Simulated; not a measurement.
# Ga30Li2As32: the cost of one run

Method: density functional theory, PAW datasets, plane waves.

## 1. The system as built

64 atoms (30 Ga, 2 Li, 32 As); a = 11.320 Å, b = 11.320 Å, c = 11.320 Å, α = 90.00°, β = 90.00°, γ = 90.00°. All atoms were shaken off their sites by about 0.02 Å along each axis; atoms next to an added one may be pushed further to make room. Defect site 1: (0.500, 0.500, 0.500). Defect site 2: (0.000, 0.500, 0.500).

Plan of the steps: (2) PBEsol relaxation at the single k point (¼, ¼, ¼), on 1 × NVIDIA H100 80GB HBM3 with 4 threads of AMD EPYC 7R13; (3) HSE06 single point at the single k point (¼, ¼, ¼), on 1 × NVIDIA H100 80GB HBM3 with 4 threads of AMD EPYC 7R13.

## 2. Relaxing the atoms with PBEsol

Contents of in.yaml:

```yaml
crystal:
  lattice:
    - [11.320000, 0.000000, 0.000000]
    - [0.000000, 11.320000, 0.000000]
    - [0.000000, 0.000000, 11.320000]
  atoms:
    - { symbol: Ga, position: [0.000766, 0.000887, 0.999855] }
    - { symbol: Ga, position: [0.001408, 0.997332, 0.499186] }
    - { symbol: Ga, position: [0.998514, 0.501726, 0.997490] }
    - { symbol: Ga, position: [0.500505, 0.997788, 0.000502] }
    - { symbol: Ga, position: [0.498559, 0.000894, 0.499851] }
    - { symbol: Ga, position: [0.502975, 0.501942, 0.998059] }
    - { symbol: Ga, position: [0.249746, 0.253841, 0.001591] }
    - { symbol: Ga, position: [0.250209, 0.249896, 0.500787] }
    - { symbol: Ga, position: [0.248898, 0.749717, 0.996775] }
    - { symbol: Ga, position: [0.251717, 0.755003, 0.501732] }
    - { symbol: Ga, position: [0.750980, 0.249996, 0.999672] }
    - { symbol: Ga, position: [0.750982, 0.250453, 0.503222] }
    - { symbol: Ga, position: [0.749607, 0.751419, 0.999996] }
    - { symbol: Ga, position: [0.749422, 0.747870, 0.498866] }
    - { symbol: Ga, position: [0.252228, 0.000961, 0.250947] }
    - { symbol: Ga, position: [0.248583, 0.999671, 0.749755] }
    - { symbol: Ga, position: [0.250529, 0.501615, 0.249355] }
    - { symbol: Ga, position: [0.249555, 0.499892, 0.751426] }
    - { symbol: Ga, position: [0.746765, 0.999581, 0.250046] }
    - { symbol: Ga, position: [0.748413, 0.998529, 0.751820] }
    - { symbol: Ga, position: [0.748444, 0.497884, 0.249083] }
    - { symbol: Ga, position: [0.747719, 0.502681, 0.751216] }
    - { symbol: Ga, position: [0.000994, 0.249275, 0.251030] }
    - { symbol: Ga, position: [0.998760, 0.249730, 0.747635] }
    - { symbol: Ga, position: [0.000477, 0.754368, 0.247720] }
    - { symbol: Ga, position: [0.002505, 0.750578, 0.751309] }
    - { symbol: Ga, position: [0.499063, 0.255010, 0.249377] }
    - { symbol: Ga, position: [0.500543, 0.249152, 0.748956] }
    - { symbol: Ga, position: [0.500760, 0.750662, 0.251632] }
    - { symbol: Ga, position: [0.498610, 0.751276, 0.746221] }
    - { symbol: Li, position: [0.999163, 0.497998, 0.502729] }
    - { symbol: Li, position: [0.502150, 0.500044, 0.496991] }
    - { symbol: As, position: [0.123935, 0.123607, 0.126157] }
    - { symbol: As, position: [0.123230, 0.125393, 0.628812] }
    - { symbol: As, position: [0.124288, 0.626140, 0.126431] }
    - { symbol: As, position: [0.125207, 0.624545, 0.622823] }
    - { symbol: As, position: [0.625495, 0.122665, 0.128780] }
    - { symbol: As, position: [0.624743, 0.126512, 0.626633] }
    - { symbol: As, position: [0.626831, 0.626047, 0.122033] }
    - { symbol: As, position: [0.625641, 0.621724, 0.625414] }
    - { symbol: As, position: [0.372975, 0.375796, 0.124393] }
    - { symbol: As, position: [0.373137, 0.380871, 0.622495] }
    - { symbol: As, position: [0.376739, 0.874245, 0.126377] }
    - { symbol: As, position: [0.374299, 0.875480, 0.624638] }
    - { symbol: As, position: [0.874411, 0.376372, 0.125811] }
    - { symbol: As, position: [0.874216, 0.375662, 0.626618] }
    - { symbol: As, position: [0.872773, 0.872172, 0.126717] }
    - { symbol: As, position: [0.874528, 0.877800, 0.627046] }
    - { symbol: As, position: [0.375201, 0.126487, 0.375203] }
    - { symbol: As, position: [0.374212, 0.121498, 0.874030] }
    - { symbol: As, position: [0.376368, 0.626359, 0.374678] }
    - { symbol: As, position: [0.373434, 0.624372, 0.876017] }
    - { symbol: As, position: [0.875442, 0.125616, 0.375672] }
    - { symbol: As, position: [0.871383, 0.122810, 0.873756] }
    - { symbol: As, position: [0.878418, 0.623174, 0.373883] }
    - { symbol: As, position: [0.873719, 0.622435, 0.871488] }
    - { symbol: As, position: [0.126074, 0.375190, 0.377449] }
    - { symbol: As, position: [0.128577, 0.374847, 0.877472] }
    - { symbol: As, position: [0.125083, 0.874066, 0.373229] }
    - { symbol: As, position: [0.125921, 0.874935, 0.877450] }
    - { symbol: As, position: [0.623423, 0.372804, 0.377310] }
    - { symbol: As, position: [0.627290, 0.376838, 0.875809] }
    - { symbol: As, position: [0.626812, 0.878549, 0.375073] }
    - { symbol: As, position: [0.625967, 0.877021, 0.873612] }
  symmetry: { detect: false }
kpoints:
  mp_grid: { grid: [1, 1, 1], shift: [0.25, 0.25, 0.25] }
hamiltonian:
  xc: pbesol
scf:
  occupations: { method: fermi_dirac, width: 0.01 }
relax:
  f_tol: 0.03
  max_steps: 80
  escape_saddle: false
  adjacent_minimum: "off"
output:
  forces: true
  eigenvalues: true
  populations: true
```

The run is started by

```
dft run in.yaml --threads 4 --pin off --max-ram 42750MiB --runs-dir r --events-out ev --progress --plain --backend cuda --devices 0, --max-vram 37GiB
```

What time and memory should one allow on 1 × NVIDIA H100 80GB HBM3 with 4 threads of AMD EPYC 7R13, shared host?

About 7.9 s, with a peak of 1.7 GiB on the host.
